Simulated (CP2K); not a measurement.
# SiNH4ClO (SMILES N[SiH](O)Cl): AM1

Aim: the vertical electron affinity of SiNH4ClO at AM1, from 2 runs. Input form: an ASE script.

Program for the calculation: CP2K 2026.2.

2 further runs of the same task are left out: 2 set aside as unsound or not needed.

## Step 1: Starting point

SiNH4ClO: 8 atoms, total charge 0, spin state singlet. SMILES: `N[SiH](O)Cl`. The shape is that of a PBE0-D4/def2-TZVP optimisation. This is one conformer, not always the lowest.

Bond lengths: N1–Si2 1.700 Å, Si2–O3 1.631 Å, Si2–Cl4 2.058 Å, N1–H5 1.006 Å, N1–H6 1.007 Å, Si2–H7 1.474 Å, O3–H8 0.960 Å. Angles: N1–Si2–O3 111.2°, N1–Si2–Cl4 104.5°, O3–Si2–Cl4 112.6°, N1–Si2–H7 117.4°, O3–Si2–H7 103.8°, Cl4–Si2–H7 107.5°, Si2–N1–H5 120.7°, Si2–N1–H6 121.4°, Si2–O3–H8 116.7°, H5–N1–H6 112.4°.

## Step 2: Energy and forces at AM1

cp2k_ase.py

```python
import numpy as np
from ase import Atoms
from ase.calculators.cp2k import CP2K

atoms = Atoms(['N', 'Si', 'O', 'Cl', 'H', 'H', 'H', 'H'],
              positions=[(-0.749800, 0.885600, -0.289000),
                         (0.524400, -0.226200, -0.115300),
                         (0.551300, -0.861300, 1.386900),
                         (0.173100, -1.641600, -1.566900),
                         (-1.217200, 0.998000, -1.172700),
                         (-0.806900, 1.712400, 0.283000),
                         (1.896700, 0.277200, -0.308600),
                         (-0.279500, -1.201200, 1.726700)])
atoms.set_cell([15.1, 15.4, 15.3])
atoms.center()
template = """
&FORCE_EVAL
  METHOD Quickstep
  &DFT
    CHARGE 0
    MULTIPLICITY 1
    &QS
      METHOD AM1
      EPS_DEFAULT 1.0E-10
      &SE
        &COULOMB
          CUTOFF [angstrom] 50
          RC_RANGE [angstrom] 0
        &END COULOMB
        &EXCHANGE
          CUTOFF [angstrom] 50
          RC_RANGE [angstrom] 0
        &END EXCHANGE
      &END SE
    &END QS
    &POISSON
      PERIODIC NONE
      POISSON_SOLVER ANALYTIC
    &END POISSON
    &SCF
      SCF_GUESS ATOMIC
      EPS_SCF 1.0E-06
      MAX_SCF 150
      ADDED_MOS 2
      &DIAGONALIZATION
        ALGORITHM STANDARD
      &END DIAGONALIZATION
      &MIXING
        METHOD DIRECT_P_MIXING
        ALPHA 0.4
      &END MIXING
    &END SCF
    &PRINT
      &MOMENTS
        PERIODIC F
        REFERENCE COM
        MAX_MOMENT 1
      &END MOMENTS
      &MO ON
        ENERGIES T
        OCCUPATION_NUMBERS T
        NDIGITS 6
        &EACH
          QS_SCF 0
        &END EACH
        ADD_LAST NUMERIC
      &END MO
      &HIRSHFELD OFF
      &END HIRSHFELD
    &END PRINT
  &END DFT
  &SUBSYS
  &END SUBSYS
&END FORCE_EVAL
"""
cp2k = CP2K(command="cp2k.psmp -s", label="molecule", inp=template, basis_set=None, basis_set_file=None, potential_file=None, pseudo_potential=None, xc=None, cutoff=None, max_scf=None, charge=None, uks=False,
            force_eval_method=None, print_level="LOW", poisson_solver=None, stress_tensor=False)
atoms.calc = cp2k
print("E / eV:", round(atoms.get_potential_energy(), 6))
forces = atoms.get_forces()
print(np.array2string(forces, precision=5, suppress_small=True))
print("largest force / (eV/A): %.4f" % np.linalg.norm(forces, axis=1).max())
```

Run with:

```
$ OMP_NUM_THREADS=1 python cp2k_ase.py
```

The program printed:

```text
E / eV: -1043.54487
[[ 0.40647  0.86733 -0.49058]
 [ 0.25319  2.20716 -3.89251]
 [-0.49573 -1.94642  4.09682]
 [-0.05224 -0.36476 -0.32492]
 [ 0.04131 -0.02275  0.89532]
 [-0.22975 -0.7316  -0.51914]
 [-0.30983 -0.03604  0.04823]
 [ 0.38658  0.02707  0.18677]]
largest force / (eV/A): 4.5627
```

molecule.out, shortened:

```text
CP2K| version string:                                       CP2K version 2026.2
[...]
 GLOBAL| Method name                                                        CP2K
[...]
 GLOBAL| Run type                                                   ENERGY_FORCE
[...]
 *** WARNING in qs_kind_types.F:2264 :: Information provided in the input ***
 *** file regarding BASIS for KIND <N> will be ignored!                   ***
 *** WARNING in qs_kind_types.F:2264 :: Information provided in the input ***
 *** file regarding BASIS for KIND <Si> will be ignored!                  ***
 *** WARNING in qs_kind_types.F:2264 :: Information provided in the input ***
 *** file regarding BASIS for KIND <O> will be ignored!                   ***
 *** WARNING in qs_kind_types.F:2264 :: Information provided in the input ***
 *** file regarding BASIS for KIND <Cl> will be ignored!                  ***
 *** WARNING in qs_kind_types.F:2264 :: Information provided in the input ***
 *** file regarding BASIS for KIND <H> will be ignored!                   ***
[...]
                             - Atoms:                                          8
[...]
                             - Spherical basis functions:                     20
[...]
 Number of electrons:                                                         26
[...]
     1 P_Mix/Diag. 0.40E+00    0.0     0.71597498       -33.3496526815 -3.33E+01
[...]
    18 DIIS/Diag.  0.11E-06    0.0     0.00000031       -38.3495699909 -4.91E-12
  *** SCF run converged in    18 steps ***
  Core-core repulsion energy [eV]:                           1534.10836889186749
  Core Hamiltonian energy [eV]:                             -1740.58042462713911
  Two-electron integral energy [eV]:                        -1674.14562804458569
  Electronic energy [eV]:                                   -2577.65323864943184
  Total energy [eV]:                                        -1043.54486975756458
  Atomic reference energy [eV]:                              1037.77079555927708
  Heat of formation [kcal/mol]:                              -133.15332478425219
[...]
 SE_DIPOLE| Moment [Debye]          1.24867182      -2.28648432      -0.70894727
 SE_DIPOLE| Derivative [a.u.]       0.00000000       0.00000000       0.00000000
 ENERGY| Total FORCE_EVAL ( QS ) energy [hartree]            -38.349569990948410
[...]
```

It took 0.87 s on 1 thread of Arm Neoverse V1, shared host.

## Step 3: The doublet anion at the same level

calc.py

```python
import numpy as np
from ase import Atoms
from ase.calculators.cp2k import CP2K

atoms = Atoms(['N', 'Si', 'O', 'Cl', 'H', 'H', 'H', 'H'],
              positions=[(-0.749800, 0.885600, -0.289000),
                         (0.524400, -0.226200, -0.115300),
                         (0.551300, -0.861300, 1.386900),
                         (0.173100, -1.641600, -1.566900),
                         (-1.217200, 0.998000, -1.172700),
                         (-0.806900, 1.712400, 0.283000),
                         (1.896700, 0.277200, -0.308600),
                         (-0.279500, -1.201200, 1.726700)])
atoms.set_cell([15.1, 15.4, 15.3])
atoms.center()
inp = """
&FORCE_EVAL
 METHOD QS
 &DFT
  CHARGE -1
  MULTIPLICITY 2
  UNRESTRICTED_KOHN_SHAM T
  &QS
   METHOD AM1
   EPS_DEFAULT 1.0E-10
   &SE
    &COULOMB
     CUTOFF [angstrom] 50
     RC_RANGE [angstrom] 0
    &END COULOMB
    &EXCHANGE
     CUTOFF [angstrom] 50
     RC_RANGE [angstrom] 0
    &END EXCHANGE
   &END SE
  &END QS
  &POISSON
   PERIODIC NONE
   POISSON_SOLVER ANALYTIC
  &END POISSON
  &SCF
   SCF_GUESS ATOMIC
   EPS_SCF 1.0E-06
   MAX_SCF 30
   &OT ON
    MINIMIZER CG
    PRECONDITIONER FULL_ALL
   &END OT
   &OUTER_SCF
    EPS_SCF 1.0E-06
    MAX_SCF 10
   &END OUTER_SCF
  &END SCF
  &PRINT
   &MOMENTS
    PERIODIC F
    REFERENCE COM
    MAX_MOMENT 1
   &END MOMENTS
   &MO_CUBES
    NLUMO 1
    NHOMO -1
    WRITE_CUBE F
   &END MO_CUBES
   &HIRSHFELD OFF
   &END HIRSHFELD
  &END PRINT
 &END DFT
 &SUBSYS
 &END SUBSYS
&END FORCE_EVAL
"""
calculator = CP2K(command="cp2k.psmp -s", label="calc", inp=inp, basis_set=None, basis_set_file=None, potential_file=None, pseudo_potential=None, xc=None, cutoff=None, max_scf=None, charge=None, uks=False,
            force_eval_method=None, print_level="LOW", poisson_solver=None, stress_tensor=False)
atoms.calc = calculator
e = atoms.get_potential_energy()
f = atoms.get_forces()
print(f"energy = {e:.6f} eV")
print("forces (eV/angstrom):")
for s, v in zip(atoms.get_chemical_symbols(), f):
    print(f"{s:2s} {v[0]:10.5f} {v[1]:10.5f} {v[2]:10.5f}")
```

Run with:

```
$ OMP_NUM_THREADS=1 python calc.py
```

The program printed:

```text
energy = -1043.671186 eV
forces (eV/angstrom):
N    -0.48252    1.71384   -0.05518
Si    0.43008    1.85014   -5.35641
O    -0.26270   -2.24087    6.09955
Cl   -0.24695   -0.99583   -0.91738
H     0.26519   -0.07180    0.93750
H    -0.19205   -0.65575   -0.68573
H     0.06451    0.35329    0.27814
H     0.42444    0.04698   -0.30049
```

calc.out, shortened:

```text
CP2K| version string:                                       CP2K version 2026.2
[...]
 GLOBAL| Method name                                                        CP2K
[...]
 GLOBAL| Run type                                                   ENERGY_FORCE
[...]
 *** WARNING in qs_kind_types.F:2264 :: Information provided in the input ***
 *** file regarding BASIS for KIND <N> will be ignored!                   ***
 *** WARNING in qs_kind_types.F:2264 :: Information provided in the input ***
 *** file regarding BASIS for KIND <Si> will be ignored!                  ***
 *** WARNING in qs_kind_types.F:2264 :: Information provided in the input ***
 *** file regarding BASIS for KIND <O> will be ignored!                   ***
 *** WARNING in qs_kind_types.F:2264 :: Information provided in the input ***
 *** file regarding BASIS for KIND <Cl> will be ignored!                  ***
 *** WARNING in qs_kind_types.F:2264 :: Information provided in the input ***
 *** file regarding BASIS for KIND <H> will be ignored!                   ***
[...]
                             - Atoms:                                          8
[...]
                             - Spherical basis functions:                     20
[...]
 Number of electrons:                                                         14
[...]
     1 OT CG       0.15E+00    0.0     0.18651574       -34.3841958655 -3.44E+01
[...]
     9 OT CG       0.12E+01    0.0     0.00000051       -38.3542120417 -4.96E-10
  *** SCF run converged in     9 steps ***
  Core-core repulsion energy [eV]:                           1534.10836889186749
  Core Hamiltonian energy [eV]:                             -1770.40687789692902
  Two-electron integral energy [eV]:                        -1614.74535475710695
  Electronic energy [eV]:                                   -2577.77955527548283
  Total energy [eV]:                                        -1043.67118638361512
  Atomic reference energy [eV]:                              1037.77079555927708
  Heat of formation [kcal/mol]:                              -136.06625561204757
[...]
 SE_DIPOLE| Moment [Debye]          1.90296445      -2.07603138      -1.16632951
 SE_DIPOLE| Derivative [a.u.]       0.00000000       0.00000000       0.00000000
[...]
 ENERGY| Total FORCE_EVAL ( QS ) energy [hartree]            -38.354212041820489
[...]
```

It took 1.6 s on 1 thread of Arm Neoverse V1, shared host.

## Step 4: Results

At AM1:

| quantity | value |
| --- | --- |
| singlet SiNH4ClO: total energy | -38.34957 Eh |
| singlet SiNH4ClO: dipole moment | 2.70 D |
| singlet SiNH4ClO: HOMO energy | -10.45 eV |
| singlet SiNH4ClO: LUMO energy | 0.07 eV |
| singlet SiNH4ClO: HOMO–LUMO gap | 10.52 eV |
| singlet SiNH4ClO: heat of formation | -133.2 kcal/mol |
| doublet anion: total energy | -38.35421 Eh |
| doublet anion: heat of formation | -136.1 kcal/mol |
| vertical electron affinity (to the doublet anion) | 0.126 eV |

In words: At fixed nuclei the extra electron is bound by 0.13 eV (2.9 kcal/mol). A minimal valence basis can't be trusted even for the sign of an electron affinity.
